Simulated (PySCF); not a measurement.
# C4H8Si: core binding energies at several levels of theory

How much do the core binding energies of C4H8Si (`C[C@@H]1C=C1[SiH3]`) depend on the level of theory, and what does each level cost?

The runs use PySCF 2.14.0, with density-fitted response routines of our own; the level of theory stands in each step. All values are computed, except where a source is named. Atoms count from 0, in the outputs and in this text.

### 1 The molecule as given

13 atoms, charge 0, multiplicity 1; geometry from: GFN2-xTB. The atoms were then displaced at random by about 0.01 Å, so the start is not that level's minimum.

Bonds of the start (Å): C0–C1 1.54, C1–C2 1.49, C2–C3 1.27, C3–Si4 1.89, C3–C1 1.48, C0–H5 1.07, C0–H6 1.07, C0–H7 1.10, C1–H8 1.07, C2–H9 1.07, Si4–H10 1.45, Si4–H11 1.48, Si4–H12 1.49.

### 2 Geometry optimisation at PBE0-D3(BJ)/def2-SVP

What the job is given:

```
{"job": {"xc": "PBE0", "basis": "def2-SVP", "d3": "d3bj", "grid": 1, "shake": 0.01, "kind": "geom"}, "charge": 0, "multiplicity": 1}
C      1.713950    -0.590900     0.714280
C      0.947550    -0.045250    -0.502680
C      0.418660     1.351500    -0.548520
C     -0.449180     0.440790    -0.380790
Si    -2.231940    -0.131710    -0.132380
H      2.761460    -0.389740     0.607510
H      1.539840    -1.638400     0.823880
H      1.362760    -0.060510     1.607860
H      1.260510    -0.506540    -1.413150
H      0.707690     2.374850    -0.623010
H     -2.613480    -0.976350    -1.247370
H     -2.273540    -0.895940     1.129390
H     -3.138470     1.051290    -0.045340
```

Launch:

```sh
> OMP_NUM_THREADS=1 python probes_run.py task.json out
```

This one command runs all jobs of the session in turn.

Standard output:

```text
step   0  E = -446.12168128  max force = 0.067033
step   1  E = -446.12844838  max force = 0.008058
step   2  E = -446.12895475  max force = 0.005489
step   3  E = -446.12904681  max force = 0.002790
step   4  E = -446.12910172  max force = 0.002650
step   5  E = -446.12919201  max force = 0.001876
step   6  E = -446.12927757  max force = 0.001456
step   7  E = -446.12929307  max force = 0.001094
step   8  E = -446.12929907  max force = 0.000727
step   9  E = -446.12930318  max force = 0.000293
optimisation converged
```

Wall time 45 s (1 thread of Arm Neoverse V1, shared host); peak memory 0.47 GiB.

Step by step:

| step | energy from step 0 (eV) | largest force component (eV/Å) |
| --- | --- | --- |
| 0 | 0.0000 | 3.4470 |
| 1 | -0.1841 | 0.4144 |
| 2 | -0.1979 | 0.2823 |
| 3 | -0.2004 | 0.1435 |
| 4 | -0.2019 | 0.1363 |
| 5 | -0.2044 | 0.0965 |
| 6 | -0.2067 | 0.0749 |
| 7 | -0.2071 | 0.0563 |
| 8 | -0.2073 | 0.0374 |
| 9 | -0.2074 | 0.0151 |

Close pairs (by a distance rule), those that changed most:

| bond | before (Å) | after (Å) | change (Å) |
| --- | --- | --- | --- |
| Si4–H10 | 1.450 | 1.494 | +0.044 |
| C3–Si4 | 1.889 | 1.845 | -0.044 |
| C1–C3 | 1.484 | 1.524 | +0.040 |
| C2–C3 | 1.269 | 1.307 | +0.038 |
| C1–H8 | 1.068 | 1.103 | +0.036 |
| C0–H6 | 1.068 | 1.102 | +0.035 |
| C0–H5 | 1.072 | 1.102 | +0.030 |
| C0–C1 | 1.538 | 1.511 | -0.027 |

The end geometry stands in the next job.

| at the end point | value |
| --- | --- |
| point group (found at 0.08 Å tolerance) | C1 |
| rotational constants (GHz, main isotopes) | 8.442, 2.207, 1.902 |
| dipole moment (D) | 0.54 |

### 3 Core holes by ΔSCF: SCAN, X2C

What the job is given:

```
{"job": {"kind": "xps"}, "charge": 0, "multiplicity": 1}
C      1.743810    -0.942335     0.373171
C      0.903176    -0.422644    -0.770043
C      0.357758     0.956438    -0.791631
C     -0.535929     0.031517    -0.556961
Si    -2.258098    -0.512519    -0.180505
H      2.815679    -0.752445     0.198791
H      1.619051    -2.030300     0.497709
H      1.463964    -0.457975     1.321670
H      1.139873    -0.898407    -1.737084
H      0.576269     2.017512    -0.898407
H     -2.720347    -1.464924    -1.235199
H     -2.282225    -1.220090     1.135408
H     -3.183289     0.658322    -0.127690
```

With the program's defaults for keys left out, this is: delta-SCF UKS SCAN, pcX-2 on the ionised atom, pcseg-1 elsewhere, spin-free X2C.

Standard output:

```text
ground state, core basis on atom 0 (C), 145 functions
  cycle   1  E = -447.07581727  |g| = 4.46e-01
  cycle   2  E = -447.02649966  |g| = 6.11e-01
  cycle   3  E = -447.13058044  |g| = 7.16e-02
  cycle   4  E = -447.13123941  |g| = 5.12e-02
  cycle   5  E = -447.13185914  |g| = 1.91e-02
  cycle   6  E = -447.13195271  |g| = 4.64e-03
  cycle   7  E = -447.13195824  |g| = 9.99e-04
  cycle   8  E = -447.13195925  |g| = 4.14e-04
  E(ground) = -447.17085278 Eh
hole in C 1s of atom 0
  cycle   1  E = -435.89989243  |g| = 1.50e+00
  cycle   2  E = -435.24710864  |g| = 1.80e+00
  cycle   3  E = -436.40350821  |g| = 3.58e-01
  cycle   4  E = -436.43914949  |g| = 1.99e-01
  cycle   5  E = -436.45934771  |g| = 4.82e-02
  cycle   6  E = -436.45984752  |g| = 3.21e-02
  cycle   7  E = -436.46036851  |g| = 9.21e-03
  cycle   8  E = -436.46041301  |g| = 3.40e-03
  cycle   9  E = -436.46042071  |g| = 1.17e-03
  cycle  10  E = -436.46042254  |g| = 5.44e-04
  cycle  11  E = -436.46042260  |g| = 1.46e-04
  E(ion) = -436.49828639 Eh   <S^2> = 0.7683   hole on atom = 1.000   binding energy = 290.415 eV
ground state, core basis on atom 1 (C), 145 functions
  cycle   1  E = -447.13441197  |g| = 5.91e-02
  cycle   2  E = -447.13436867  |g| = 2.39e-02
  cycle   3  E = -447.13441742  |g| = 1.96e-02
  cycle   4  E = -447.13451141  |g| = 2.53e-03
  cycle   5  E = -447.13451393  |g| = 7.68e-04
  cycle   6  E = -447.13451450  |g| = 2.24e-04
  E(ground) = -447.17331011 Eh
hole in C 1s of atom 1
  cycle   1  E = -435.86868753  |g| = 1.52e+00
  cycle   2  E = -434.86080910  |g| = 2.05e+00
  cycle   3  E = -436.38873825  |g| = 3.71e-01
  cycle   4  E = -436.44210444  |g| = 1.15e-01
  cycle   5  E = -436.44699010  |g| = 4.81e-02
  cycle   6  E = -436.44825008  |g| = 1.74e-02
  cycle   7  E = -436.44831546  |g| = 1.41e-02
  cycle   8  E = -436.44842648  |g| = 3.14e-03
  cycle   9  E = -436.44843743  |g| = 1.38e-03
  cycle  10  E = -436.44844054  |g| = 6.52e-04
  cycle  11  E = -436.44844199  |g| = 3.61e-04
  E(ion) = -436.48571837 Eh   <S^2> = 0.7738   hole on atom = 1.000   binding energy = 290.824 eV
ground state, core basis on atom 2 (C), 145 functions
  cycle   1  E = -447.13467167  |g| = 5.85e-02
  cycle   2  E = -447.13437407  |g| = 3.93e-02
  cycle   3  E = -447.13416330  |g| = 4.77e-02
  cycle   4  E = -447.13475283  |g| = 7.51e-03
  cycle   5  E = -447.13476632  |g| = 7.70e-04
  cycle   6  E = -447.13476727  |g| = 2.69e-04
  E(ground) = -447.17427178 Eh
hole in C 1s of atom 2
  cycle   1  E = -435.86982656  |g| = 1.51e+00
  cycle   2  E = -434.35913929  |g| = 2.17e+00
  cycle   3  E = -436.34820874  |g| = 4.33e-01
  cycle   4  E = -436.43341875  |g| = 2.12e-01
  cycle   5  E = -436.45327317  |g| = 1.32e-01
  cycle   6  E = -436.46189980  |g| = 1.98e-02
  cycle   7  E = -436.46215329  |g| = 1.02e-02
  cycle   8  E = -436.46224604  |g| = 4.90e-03
  cycle   9  E = -436.46228815  |g| = 3.27e-03
  cycle  10  E = -436.46230898  |g| = 1.88e-03
  cycle  11  E = -436.46231266  |g| = 8.06e-04
  cycle  12  E = -436.46231443  |g| = 2.43e-04
  E(ion) = -436.50020285 Eh   <S^2> = 0.8133   hole on atom = 1.000   binding energy = 290.456 eV
ground state, core basis on atom 3 (C), 145 functions
  cycle   1  E = -447.13511016  |g| = 6.35e-02
  cycle   2  E = -447.13398524  |g| = 7.21e-02
  cycle   3  E = -447.13481411  |g| = 4.45e-02
  cycle   4  E = -447.13534834  |g| = 3.48e-03
  cycle   5  E = -447.13534975  |g| = 9.58e-04
  cycle   6  E = -447.13535141  |g| = 1.82e-04
  E(ground) = -447.17492354 Eh
hole in C 1s of atom 3
  cycle   1  E = -435.88287689  |g| = 1.52e+00
  cycle   2  E = -434.68958617  |g| = 2.11e+00
  cycle   3  E = -436.32700144  |g| = 5.58e-01
  cycle   4  E = -436.41402383  |g| = 3.40e-01
  cycle   5  E = -436.47049173  |g| = 8.86e-02
  cycle   6  E = -436.47482107  |g| = 2.46e-02
  cycle   7  E = -436.47515914  |g| = 1.28e-02
  cycle   8  E = -436.47531921  |g| = 5.55e-03
  cycle   9  E = -436.47538739  |g| = 4.69e-03
  cycle  10  E = -436.47544015  |g| = 3.18e-03
  cycle  11  E = -436.47546637  |g| = 1.55e-03
  cycle  12  E = -436.47547360  |g| = 5.80e-04
  cycle  13  E = -436.47547442  |g| = 2.34e-04
  E(ion) = -436.51349002 Eh   <S^2> = 0.8320   hole on atom = 1.000   binding energy = 290.112 eV
ground state, core basis on atom 4 (Si), 156 functions
  cycle   1  E = -447.22638151  |g| = 2.87e-01
  cycle   2  E = -447.22584576  |g| = 6.20e-02
  cycle   3  E = -447.22271165  |g| = 1.20e-01
  cycle   4  E = -447.22659492  |g| = 1.65e-02
  cycle   5  E = -447.22664913  |g| = 2.21e-03
  cycle   6  E = -447.22665062  |g| = 4.66e-04
  E(ground) = -447.22396091 Eh
hole in Si 1s of atom 4
  cycle   1  E = -378.29722513  |g| = 4.35e+00
  cycle   2  E = -377.79926595  |g| = 2.37e+00
  cycle   3  E = -378.24668839  |g| = 1.31e+00
  cycle   4  E = -379.16286859  |g| = 6.01e-01
  cycle   5  E = -379.31555388  |g| = 2.77e-01
  cycle   6  E = -379.35343712  |g| = 8.78e-02
  cycle   7  E = -379.35728516  |g| = 2.25e-02
  cycle   8  E = -379.35754233  |g| = 7.22e-03
  cycle   9  E = -379.35756520  |g| = 3.20e-03
  cycle  10  E = -379.35757075  |g| = 9.04e-04
  cycle  11  E = -379.35757105  |g| = 3.46e-04
  E(ion) = -379.36318315 Eh   <S^2> = 0.7524   hole on atom = 1.000   binding energy = 1846.586 eV
hole in Si 2p of atom 4
  cycle   1  E = -442.95643060  |g| = 1.23e+00
  cycle   2  E = -442.44187749  |g| = 1.35e+00
  cycle   3  E = -443.01803199  |g| = 6.57e-01
  cycle   4  E = -443.25517215  |g| = 2.32e-01
  cycle   5  E = -443.27533098  |g| = 1.14e-01
  cycle   6  E = -443.28216987  |g| = 3.24e-02
  cycle   7  E = -443.28278179  |g| = 6.27e-03
  cycle   8  E = -443.28279964  |g| = 2.93e-03
  cycle   9  E = -443.28280399  |g| = 7.79e-04
  cycle  10  E = -443.28280527  |g| = 4.63e-04
  E(ion) = -443.29160817 Eh   <S^2> = 0.7522   hole on atom = 1.002   binding energy = 107.005 eV
  2p3/2 = 106.789 eV   2p1/2 = 107.412 eV
```

Run time: 40 s. Hardware: 1 thread of Arm Neoverse V1, shared host; peak memory 0.6 GiB.

The holes in one table. −ε is the ground-state orbital energy:

| hole | stands for | environment | ΔSCF (eV; 2p as the shell's mean) | −ε (eV) | ⟨S²⟩ |
| --- | --- | --- | --- | --- | --- |
| C1s on C0 | C0 | methyl carbon | 290.42 | 273.3 | 0.768 |
| C1s on C1 | C1 | three-membered-ring carbon | 290.82 | 274.2 | 0.774 |
| C1s on C2 | C2 | alkene CH | 290.46 | 274.2 | 0.813 |
| C1s on C3 | C3 | fully substituted alkene carbon | 290.11 | 273.8 | 0.832 |
| Si1s on Si4 | Si4 | silicon bonded to C, 3 H | 1846.59 | 1793.5 | 0.752 |
| Si2p on Si4 | Si4 | silicon bonded to C, 3 H | 107.00 | 96.3 | 0.752 |

With the spin-orbit splitting: Si4 2p3/2 106.79, 2p1/2 107.41 eV. The table gives each 2p level as the mean over the whole 2p shell (two parts 2p3/2, one part 2p1/2), which differs a little from the single hole in the log.

### 4 Core-electron binding energies: B3LYP, X2C

Same as in step 3 but for these lines:

```diff
@@ -1,2 +1,2 @@
-{"job": {"kind": "xps"}, "charge": 0, "multiplicity": 1}
+{"job": {"kind": "xps", "xc": "B3LYP"}, "charge": 0, "multiplicity": 1}
 C      1.743810    -0.942335     0.373171
```

With the program's defaults for keys left out, this is: delta-SCF UKS B3LYP, pcX-2 on the ionised atom, pcseg-1 elsewhere, spin-free X2C.

Standard output:

```text
ground state, core basis on atom 0 (C), 145 functions
  cycle   1  E = -447.21588550  |g| = 3.71e-01
  cycle   2  E = -447.19804611  |g| = 4.53e-01
  cycle   3  E = -447.25359196  |g| = 5.24e-02
  cycle   4  E = -447.25390916  |g| = 3.82e-02
  cycle   5  E = -447.25425603  |g| = 1.08e-02
  cycle   6  E = -447.25428237  |g| = 2.68e-03
  cycle   7  E = -447.25428491  |g| = 3.92e-04
  E(ground) = -447.25395377 Eh
hole in C 1s of atom 0
  cycle   1  E = -436.02549014  |g| = 1.51e+00
  cycle   2  E = -435.52530006  |g| = 1.72e+00
  cycle   3  E = -436.54121621  |g| = 2.88e-01
  cycle   4  E = -436.56772565  |g| = 1.39e-01
  cycle   5  E = -436.57742691  |g| = 2.65e-02
  cycle   6  E = -436.57766041  |g| = 1.46e-02
  cycle   7  E = -436.57776952  |g| = 3.08e-03
  cycle   8  E = -436.57777484  |g| = 1.53e-03
  cycle   9  E = -436.57777671  |g| = 5.00e-04
  cycle  10  E = -436.57777611  |g| = 1.41e-04
  E(ion) = -436.57745110 Eh   <S^2> = 0.7599   hole on atom = 1.000   binding energy = 290.522 eV
ground state, core basis on atom 1 (C), 145 functions
  cycle   1  E = -447.25579010  |g| = 4.30e-02
  cycle   2  E = -447.25574841  |g| = 2.04e-02
  cycle   3  E = -447.25577885  |g| = 1.70e-02
  cycle   4  E = -447.25584638  |g| = 1.67e-03
  cycle   5  E = -447.25584692  |g| = 4.55e-04
  E(ground) = -447.25552169 Eh
hole in C 1s of atom 1
  cycle   1  E = -435.99389249  |g| = 1.52e+00
  cycle   2  E = -435.20187459  |g| = 1.95e+00
  cycle   3  E = -436.52573253  |g| = 3.02e-01
  cycle   4  E = -436.56067802  |g| = 9.08e-02
  cycle   5  E = -436.56429551  |g| = 3.26e-02
  cycle   6  E = -436.56485206  |g| = 9.64e-03
  cycle   7  E = -436.56489273  |g| = 4.25e-03
  cycle   8  E = -436.56490344  |g| = 1.19e-03
  cycle   9  E = -436.56490493  |g| = 4.96e-04
  E(ion) = -436.56452684 Eh   <S^2> = 0.7616   hole on atom = 1.000   binding energy = 290.917 eV
ground state, core basis on atom 2 (C), 145 functions
  cycle   1  E = -447.25659031  |g| = 4.41e-02
  cycle   2  E = -447.25646622  |g| = 2.84e-02
  cycle   3  E = -447.25649806  |g| = 2.57e-02
  cycle   4  E = -447.25665554  |g| = 5.35e-03
  cycle   5  E = -447.25666271  |g| = 3.23e-04
  E(ground) = -447.25637721 Eh
hole in C 1s of atom 2
  cycle   1  E = -435.99550964  |g| = 1.52e+00
  cycle   2  E = -434.94495530  |g| = 2.03e+00
  cycle   3  E = -436.51118279  |g| = 3.56e-01
  cycle   4  E = -436.56590110  |g| = 1.50e-01
  cycle   5  E = -436.57585908  |g| = 4.51e-02
  cycle   6  E = -436.57704729  |g| = 1.05e-02
  cycle   7  E = -436.57711836  |g| = 5.17e-03
  cycle   8  E = -436.57715020  |g| = 2.40e-03
  cycle   9  E = -436.57716526  |g| = 1.67e-03
  cycle  10  E = -436.57717041  |g| = 8.21e-04
  cycle  11  E = -436.57717191  |g| = 1.95e-04
  E(ion) = -436.57688383 Eh   <S^2> = 0.7783   hole on atom = 1.000   binding energy = 290.604 eV
ground state, core basis on atom 3 (C), 145 functions
  cycle   1  E = -447.25688498  |g| = 4.44e-02
  cycle   2  E = -447.25661491  |g| = 3.78e-02
  cycle   3  E = -447.25677721  |g| = 2.81e-02
  cycle   4  E = -447.25697312  |g| = 3.02e-03
  cycle   5  E = -447.25697622  |g| = 1.60e-04
  E(ground) = -447.25667067 Eh
hole in C 1s of atom 3
  cycle   1  E = -436.00977897  |g| = 1.53e+00
  cycle   2  E = -435.01671780  |g| = 2.04e+00
  cycle   3  E = -436.49705161  |g| = 4.56e-01
  cycle   4  E = -436.55899755  |g| = 2.56e-01
  cycle   5  E = -436.59064937  |g| = 4.82e-02
  cycle   6  E = -436.59187682  |g| = 1.17e-02
  cycle   7  E = -436.59196918  |g| = 4.91e-03
  cycle   8  E = -436.59201090  |g| = 2.32e-03
  cycle   9  E = -436.59203041  |g| = 1.65e-03
  cycle  10  E = -436.59203625  |g| = 7.32e-04
  cycle  11  E = -436.59203728  |g| = 1.98e-04
  E(ion) = -436.59174002 Eh   <S^2> = 0.7796   hole on atom = 1.000   binding energy = 290.208 eV
ground state, core basis on atom 4 (Si), 156 functions
  cycle   1  E = -447.32115383  |g| = 1.65e-01
  cycle   2  E = -447.32123615  |g| = 3.82e-02
  cycle   3  E = -447.32126716  |g| = 2.54e-02
  cycle   4  E = -447.32136460  |g| = 1.07e-02
  cycle   5  E = -447.32139232  |g| = 2.12e-03
  cycle   6  E = -447.32139388  |g| = 2.22e-04
  E(ground) = -447.32113870 Eh
hole in Si 1s of atom 4
  cycle   1  E = -378.43017467  |g| = 4.39e+00
  cycle   2  E = -378.50060013  |g| = 2.12e+00
  cycle   3  E = -378.95903311  |g| = 9.71e-01
  cycle   4  E = -379.36611620  |g| = 5.20e-01
  cycle   5  E = -379.49662138  |g| = 1.51e-01
  cycle   6  E = -379.50721065  |g| = 4.73e-02
  cycle   7  E = -379.50836436  |g| = 9.41e-03
  cycle   8  E = -379.50841228  |g| = 2.29e-03
  cycle   9  E = -379.50841472  |g| = 5.53e-04
  cycle  10  E = -379.50841522  |g| = 1.74e-04
  E(ion) = -379.50817680 Eh   <S^2> = 0.7518   hole on atom = 1.000   binding energy = 1845.285 eV
hole in Si 2p of atom 4
  cycle   1  E = -443.05889145  |g| = 1.22e+00
  cycle   2  E = -442.89815638  |g| = 1.11e+00
  cycle   3  E = -443.26641247  |g| = 4.63e-01
  cycle   4  E = -443.37750533  |g| = 1.49e-01
  cycle   5  E = -443.38639671  |g| = 6.19e-02
  cycle   6  E = -443.38833663  |g| = 1.54e-02
  cycle   7  E = -443.38847304  |g| = 1.82e-03
  cycle   8  E = -443.38847489  |g| = 9.88e-04
  cycle   9  E = -443.38847502  |g| = 2.33e-04
  E(ion) = -443.38822450 Eh   <S^2> = 0.7522   hole on atom = 1.002   binding energy = 107.020 eV
  2p3/2 = 106.807 eV   2p1/2 = 107.426 eV
```

Wall time 42 s (1 thread of Arm Neoverse V1, shared host); peak memory 0.65 GiB.

Binding energies by hole, beside the orbital energy of the ground state; the difference holds orbital relaxation and, for a density functional, its self-interaction error:

| hole | stands for | environment | ΔSCF (eV; 2p as the shell's mean) | −ε (eV) | ⟨S²⟩ |
| --- | --- | --- | --- | --- | --- |
| C1s on C0 | C0 | methyl carbon | 290.52 | 276.6 | 0.760 |
| C1s on C1 | C1 | three-membered-ring carbon | 290.92 | 277.5 | 0.762 |
| C1s on C2 | C2 | alkene CH | 290.60 | 277.5 | 0.778 |
| C1s on C3 | C3 | fully substituted alkene carbon | 290.21 | 277.1 | 0.780 |
| Si1s on Si4 | Si4 | silicon bonded to C, 3 H | 1845.28 | 1803.0 | 0.752 |
| Si2p on Si4 | Si4 | silicon bonded to C, 3 H | 107.01 | 98.9 | 0.752 |

With the spin-orbit splitting: Si4 2p3/2 106.81, 2p1/2 107.43 eV. The table gives each 2p level as the mean over the whole 2p shell (two parts 2p3/2, one part 2p1/2), which differs a little from the single hole in the log.

(Part 1 of 4 ends here.)
